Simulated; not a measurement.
**Ca (triangular sheet): how the settings move a relaxation**

Aim: see which settings change the result for Ca (triangular sheet), by how much, and at what cost.

Method: reference: DFT, PBE, all-electron LAPW, scalar-relativistic.

## 1. The structure to begin with

Symmetry: P6/mmm, No. 191, hexagonal system. Conventional cell: a = 3.857 Å, b = 3.857 Å, c = 23.800 Å, α = 90.00°, β = 90.00°, γ = 120.00°. Ca (site symmetry 6/mmm) is surrounded by 6 Ca at 3.86 Å.

Coordinates:

```
Ca
1.0
     3.85673    0.00000    0.00000
    -1.92836    3.34003    0.00000
     0.00000    0.00000   23.80000
Ca
1
Direct
  0.00000 0.00000 0.46218
```

## 2. Baseline

input.yaml

```yaml
crystal:
  lattice:
    - [3.856729645, 0.0, 0.0]
    - [-1.9283648225, 3.340025848, 0.0]
    - [0.0, 0.0, 23.8]
  atoms:
    - { symbol: Ca, position: [0.0, 0.0, 0.462184874] }
  periodic: [true, true, false]
kpoints:
  mp_grid: { grid: [12, 12, 1] }
scf:
  occupations: { method: fermi_dirac, width: 0.05 }
hamiltonian:
  xc: pbe
  pseudopotentials: { kind: all_electron, lapw: { basis_error: 0.001 } }
output:
  forces: true
  stress: true
relax:
  f_tol: 0.01
  max_steps: 12
  cell: {}
```

Launch:

```
dft run input.yaml --threads 2 --pin off --max-ram 4096MiB --backend cpu --events-out ev --progress --plain --runs-dir out
```

The main lines of its log:

```text
[...]
Basis set: ecut = 92.10242306591131 eV, 547 PW (Γ), exchange–correlation at level 2
[...]
k-points: 19 of 144
[...]
SCF iter   1: F=—  HF=-18513.880715 eV  |F-HF|=—  |Δ(HF+E_count)|=         —  Δρ=6.17e-3  dr2=5.91e-1  ethr=5.95e-3  ⟨swp⟩=2.3  Hψ=1353  notcnv=0
preconditioner: auto → LDOS  [insulator: Δε(μ)=0.250 eV  Ē_g=2.614 eV  σ=0.050 eV  W_gap=0.79  n_scr=10 (ndim 8)  ℏωp=3.0 eV  f_vac=0.721  D(μ)=0.70/eV (n_scr^D=4)  ε∞_Penn≈2.3  β→1.0]
SCF iter   2: F=—  HF=-18513.728503 eV  |F-HF|=—  |Δ(HF+E_count)|=   1.52e-1  Δρ=2.66e-3  dr2=1.48e-1  ethr=5.91e-3  ⟨swp⟩=3.4  Hψ=692  notcnv=0  defer=1
[...]
relax step   1: F+E_penalty+E_count = -18513.69663578 eV  Δ(F+E_penalty+E_count) = +0.000e0 eV  max|allowed force component| = 0.000e0 eV/Å  Δτ_max = 0.0000 Å  P = +0.021 N/m  Ω = 306.582 Å³  fix = [c, alpha, beta]  reactions: c +0.000 N/m  (8 SCF iters, accep
[...]
SCF iter   1: F=—  HF=-18513.696636 eV  |F-HF|=—  |Δ(HF+E_count)|=         —  Δρ=8.71e-7  dr2=2.71e-8  ethr=2.72e-10  ⟨swp⟩=10.7  Hψ=1288  notcnv=0
[...]
SCF iter   2: F=-18513.696636 eV  HF=-18513.696636 eV  |F-HF|=7.48e-9  |Δ(HF+E_count)|=   1.09e-8  Δρ=4.39e-7  dr2=6.67e-9  ethr=2.71e-10  ⟨swp⟩=3.0  Hψ=575  notcnv=0
[...]
relax step   2: F+E_penalty+E_count = -18513.69663578 eV  Δ(F+E_penalty+E_count) = -4.002e-9 eV  max|allowed force component| = 0.000e0 eV/Å  Δτ_max = 0.0000 Å  P = +0.021 N/m  Ω = 306.582 Å³  fix = [c, alpha, beta]  reactions: c +0.000 N/m  stress off target 
[...]
SCF converged after 2 iterations
Free energy (F): -18513.696636 eV
[...]
E sigma→0 (E₀):  -18513.689029 eV
[...]
Fermi energy:    -2.873226 eV
[...]
  P = ½ c Tr σ = 0.0213 N/m
--- Relaxed structure (1 steps of the walk, 1 accepted, 1 SCFs on fresh bases) ---
[...]
```

Run time: 2.2 s. Hardware: 2 threads of Intel Xeon Platinum 8488C (Sapphire Rapids), shared host; peak memory 0.31 GiB.

## 3. Changed: lower_state_search off

input.yaml: that of step 2 with these lines changed.

```diff
@@ -12,2 +12,3 @@
   occupations: { method: fermi_dirac, width: 0.05 }
+  lower_state_search: "off"
 hamiltonian:
```

Launch:

```
dft run input.yaml --threads 2 --pin off --max-ram 4096MiB --backend cpu --events-out ev --progress --plain --runs-dir out
```

Log:

```text
The last accepted step is kept in <dir> (removed where the run ends without a failure and the disk answers)
LAPW: plane waves up to 4.917 Å⁻¹, error target 1.0e-3 eV per atom; small_component_spin mean_spin; Ca in spheres of 1.871 Å, 10 of its electrons in bands, Dirac shells []
Engine: dft
Pseudopotentials: kind: all_electron
Pseudopotential: Ca, LAPW, valence charge 10, Koelling and Harmon's equation, gaussian nucleus
Functional definition: PBE
  parameter kappa = 0.804
  parameter beta = 0.06672455060314922
  exchange = pbe_x(kappa = kappa, mu = beta*pi^2/3)
  correlation = pbe_c(beta = beta)
Crystal: 1 atoms, lattice volume = 306.582 Å³
Basis set: ecut = 92.10242306591131 eV, 547 PW (Γ), exchange–correlation at level 2
Bands: 9, of which v1, the nominal top of the filled ones, is band 5 counted from 1 (4 counted from 0)
Symmetry: 24 space group operations
Space group: P6/mmm (ITA 191), of the structure as read, at distance tolerance 6.7e-5 Å
k-points: 19 of 144
Non-local potential: Ca, projectors of the file, none
Initial density: superposition of atomic densities (neutral atoms: chi_scale 0, normalization atom)
Initial wavefunctions: plane waves of lowest kinetic energy (no species holds an atomic orbital)
Functional: x = pbe(κ = 0.804, μ = 0.2195149727645171), c = pbe(β = 0.06672455060314922)
iter 1 solved again at ethr=5.95e-3 eV; its pass at ethr=1.00e-1 eV (dr2=5.95e-1 eV) is discarded
SCF iter   1: F=—  HF=-18513.880715 eV  |F-HF|=—  |Δ(HF+E_count)|=         —  Δρ=6.17e-3  dr2=5.91e-1  ethr=5.95e-3  ⟨swp⟩=2.3  Hψ=1353  notcnv=0
preconditioner: auto → LDOS  [insulator: Δε(μ)=0.250 eV  Ē_g=2.614 eV  σ=0.050 eV  W_gap=0.79  n_scr=10 (ndim 8)  ℏωp=3.0 eV  f_vac=0.721  D(μ)=0.70/eV (n_scr^D=4)  ε∞_Penn≈2.3  β→1.0]
SCF iter   2: F=—  HF=-18513.728503 eV  |F-HF|=—  |Δ(HF+E_count)|=   1.52e-1  Δρ=2.66e-3  dr2=1.48e-1  ethr=5.91e-3  ⟨swp⟩=3.4  Hψ=692  notcnv=0  defer=1
iter 3 solved again at ethr=1.90e-5 eV; its pass at ethr=1.48e-3 eV (dr2=1.90e-3 eV) is discarded
SCF iter   3: F=—  HF=-18513.695932 eV  |F-HF|=—  |Δ(HF+E_count)|=   3.26e-2  Δρ=4.80e-4  dr2=1.91e-3  ethr=1.90e-5  ⟨swp⟩=2.2  Hψ=1039  notcnv=0
SCF iter   4: F=—  HF=-18513.696589 eV  |F-HF|=—  |Δ(HF+E_count)|=         —  Δρ=9.67e-5  dr2=1.42e-4  ethr=1.90e-5  ⟨swp⟩=2.7  Hψ=567  notcnv=0
the basis was enlarged: its passes take 166.3 KiB over the memory plan, 2 of 2 planned eigensolver slots
SCF iter   5: F=—  HF=-18513.696633 eV  |F-HF|=—  |Δ(HF+E_count)|=   4.46e-5  Δρ=2.88e-5  dr2=3.40e-5  ethr=1.42e-6  ⟨swp⟩=3.0  Hψ=581  notcnv=0
SCF iter   6: F=—  HF=-18513.696636 eV  |F-HF|=—  |Δ(HF+E_count)|=   2.37e-6  Δρ=7.26e-6  dr2=2.43e-6  ethr=3.40e-7  ⟨swp⟩=3.0  Hψ=581  notcnv=0
SCF iter   7: F=—  HF=-18513.696636 eV  |F-HF|=—  |Δ(HF+E_count)|=   6.11e-8  Δρ=2.52e-6  dr2=2.23e-7  ethr=2.43e-8  ⟨swp⟩=3.0  Hψ=580  notcnv=0
SCF iter   8: F=-18513.696636 eV  HF=-18513.696636 eV  |F-HF|=6.99e-9  |Δ(HF+E_count)|=   5.18e-8  Δρ=8.77e-7  dr2=2.75e-8  ethr=2.23e-9  ⟨swp⟩=3.0  Hψ=581  notcnv=0
SCF 1 converged in 8 iterations: F = -18513.696636 eV  dr2 = 2.75e-8
relax step   1: F+E_penalty+E_count = -18513.69663578 eV  Δ(F+E_penalty+E_count) = +0.000e0 eV  max|allowed force component| = 0.000e0 eV/Å  Δτ_max = 0.0000 Å  P = +0.021 N/m  Ω = 306.582 Å³  fix = [c, alpha, beta]  reactions: c +0.000 N/m  (8 SCF iters, accepted)
Initial density: handed on by an earlier stage of this run
Initial wavefunctions: those handed on with the density
iter 1 solved again at ethr=2.72e-10 eV; its pass at ethr=1.00e-1 eV (dr2=2.72e-8 eV) is discarded
SCF iter   1: F=—  HF=-18513.696636 eV  |F-HF|=—  |Δ(HF+E_count)|=         —  Δρ=8.71e-7  dr2=2.71e-8  ethr=2.72e-10  ⟨swp⟩=10.7  Hψ=1288  notcnv=0
preconditioner: auto → LDOS  [metal: Δε(μ)=0.086 eV  Ē_g=2.633 eV  σ=0.050 eV  W_gap=0.39  n_scr=10 (ndim 8)  ℏωp=3.0 eV  f_vac=0.737  D(μ)=1.97/eV (n_scr^D=8)  β→1.0]
SCF iter   2: F=-18513.696636 eV  HF=-18513.696636 eV  |F-HF|=7.48e-9  |Δ(HF+E_count)|=   1.09e-8  Δρ=4.39e-7  dr2=6.67e-9  ethr=2.71e-10  ⟨swp⟩=3.0  Hψ=575  notcnv=0
SCF 2 converged in 2 iterations: F = -18513.696636 eV  dr2 = 6.67e-9
relax step   2: F+E_penalty+E_count = -18513.69663578 eV  Δ(F+E_penalty+E_count) = -4.002e-9 eV  max|allowed force component| = 0.000e0 eV/Å  Δτ_max = 0.0000 Å  P = +0.021 N/m  Ω = 306.582 Å³  fix = [c, alpha, beta]  reactions: c +0.000 N/m  stress off target by 2.13e-2 N/m on what of the cell is left free  SCF on the basis re-selected at this cell (its energy is not comparable with the rows above)  (2 SCF iters)
basis re-selected at this cell: Δ(F+E_penalty+E_count) = -4.002e-9 eV, ΔP = +0.000 N/m vs the last step (what re-selecting the basis moved, after the strain that the cell walked since its last selection, with what the two solves' SCF thresholds leave and, on support functions, any second-order correction that the steps lacked; it is no measure of the basis error at this ecutwfc). This SCF's stress stands 2.13e-2 N/m from its target on what of the cell is left free (relax.cell.stress_2d_tol is 5.00e-2 N/m) and its largest allowed force component is 0.00e0 eV/Å (relax.f_tol is 1.00e-2 eV/Å): within both
SCF converged after 2 iterations
Free energy (F): -18513.696636 eV
Harris-Foulkes:  -18513.696636 eV  (|F-HF|=7.48e-9)
Internal energy: -18513.681423 eV  (E = F + TS)
E sigma→0 (E₀):  -18513.689029 eV
Entropy (-TS):   -0.015213 eV (-15.213 meV/atom)
Fermi energy:    -2.873226 eV
--- Per-component energies (eV) ---
  E_band       = -259.808161
  E_kinetic    = 18658.222170
  E_xc         = -982.070090
  E_electrostatic = -36189.833503  (all electrons and nuclei)
  E_smearing   = -0.015213  (= −TS)
  E_closure    = 0.000000  (closes the sum)
  E_atoms      = -18512.560587  (free atoms, spherical and without spin; not in F)
  Σ components = -18513.696636   (vs F -18513.696636, Δ=0.00e0)
  Basis errors (estimates in eV, not in F): energy 5.3e-4 per atom: plane waves 4.9e-4 (3.0e-4 summed), levels above the bands 3.4e-18, relativity 1.6e-9, radial functions 4.0e-5, core shells 4.1e-10; eigenvalues (radial functions only) 7.3e-7; not estimated: angular momenta, meshes, grids; target (lapw.basis_error) 1.0e-3; muffin-tin radii Ca 1.871 Å
--- Forces (eV/Å), atoms counted from 1 ---
  atom   1  Ca     0.00000000    -0.00000000     0.00000000
  max |Σ_I F_I| component: 1.83e-30 eV/Å
--- 2D stress c σ (N/m, compression-positive) ---
        0.021283      -0.000000       0.000000
       -0.000000       0.021283       0.000000
        0.000000       0.000000       0.000000
  P = ½ c Tr σ = 0.0213 N/m
--- Relaxed structure (1 steps of the walk, 1 accepted, 1 SCFs on fresh bases) ---
  F+E_penalty+E_count = -18513.69663578 eV   max|allowed force component| = 0.000e0 eV/Å   (the final SCF, on the basis selected at the relaxed cell)
  cell:  # Å, volume = 306.5815 Å³
    - [3.8567296449431083, 0.0, 0.0]
    - [-1.9283648224715542, 3.3400258480492697, 0.0]
    - [0.0, 0.0, 23.8]
  atoms:
    - { symbol: Ca, position: [0.0, 0.0, 0.46218487399999997] }
```

Wall time 2.4 s (2 threads of Intel Xeon Platinum 8488C (Sapphire Rapids), shared host); peak memory 0.32 GiB.

The changed input (search for lower states) leaves the energy the same to the digits printed.

## 4. Side by side

```csv
run,ending,energy change,gap (eV),force (eV/Å),cycles,time
reference,converged,0,0.00,0.00,10,2.2 s
1: lower_state_search off,converged,0.0 meV/atom,0.00,0.00,10,2.4 s
```

**Reading.** The changed input (search for lower states) leaves the energy the same to the digits printed.
